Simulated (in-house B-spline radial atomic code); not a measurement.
**Pu¹⁶⁺: ionisation energy by several methods**

An exercise on one series of results from a longer session: the logs are not shown, and one member is left open.

Program: in-house B-spline radial atomic code version 1. Level of theory: scalar-relativistic (X2C), several functionals, spin-polarised; spherical all-electron atom at the radial basis limit. These are calculated values, not measurements, unless marked.

## Starting point

```
element       : plutonium (Z = 94)
charge        : +16
electrons     : 78
configuration : [Xe] 4f14 5d10
nucleus       : Fermi, rms radius 5.895 fm
```

Outer shells as boxes (Hund's rule):

[Xe] 4f14 5d10
```
[Xe] core
4f [↑↓][↑↓][↑↓][↑↓][↑↓][↑↓][↑↓]
5d [↑↓][↑↓][↑↓][↑↓][↑↓]
```

Where spins are not typed, each open shell is filled with up spins first.

Set-up of the first run:

Settings, as recorded:

```ini
Z = 94
electrons = 78.0
configuration = [Xe] 4f14 5d10
hamiltonian = x2c
method = optx,lyp
spin_polarised = True
nucleus = fermi
rms_radius = 5.8948
mass_number = 244
atomic_mass = 244.064204401
speed_of_light = 137.035999084
```

Steps of the session up to this table: OLYP, a GGA; PBE, a GGA; BLYP, a GGA; M06-L, a meta-GGA; RPBE, a GGA.

One table of the session follows, with a row left open; its other results are not shown here.

| method | ΔSCF (eV) |
| --- | --- |
| OLYP | ? |
| PBE | 394.08 |
| BLYP | 393.69 |
| RPBE | 394.06 |
| M06-L | 395.64 |

**Question.** Estimate the row for OLYP.

The run gave: ΔSCF (eV): 395.22. In the column «ΔSCF (eV)» it lies between PBE (394.08) and M06-L (395.64).

Members of this set that are not shown: 2 used exact exchange with fractional occupations of an open shell, which is unsound here.

To keep in mind: Meta-GGA runs start from a PBE run whose iterations are not counted.

Run times: 5 timed runs behind this needed 0.36 to 3.3 s of wall time each (median 0.38 s), on one thread (processor not recorded).
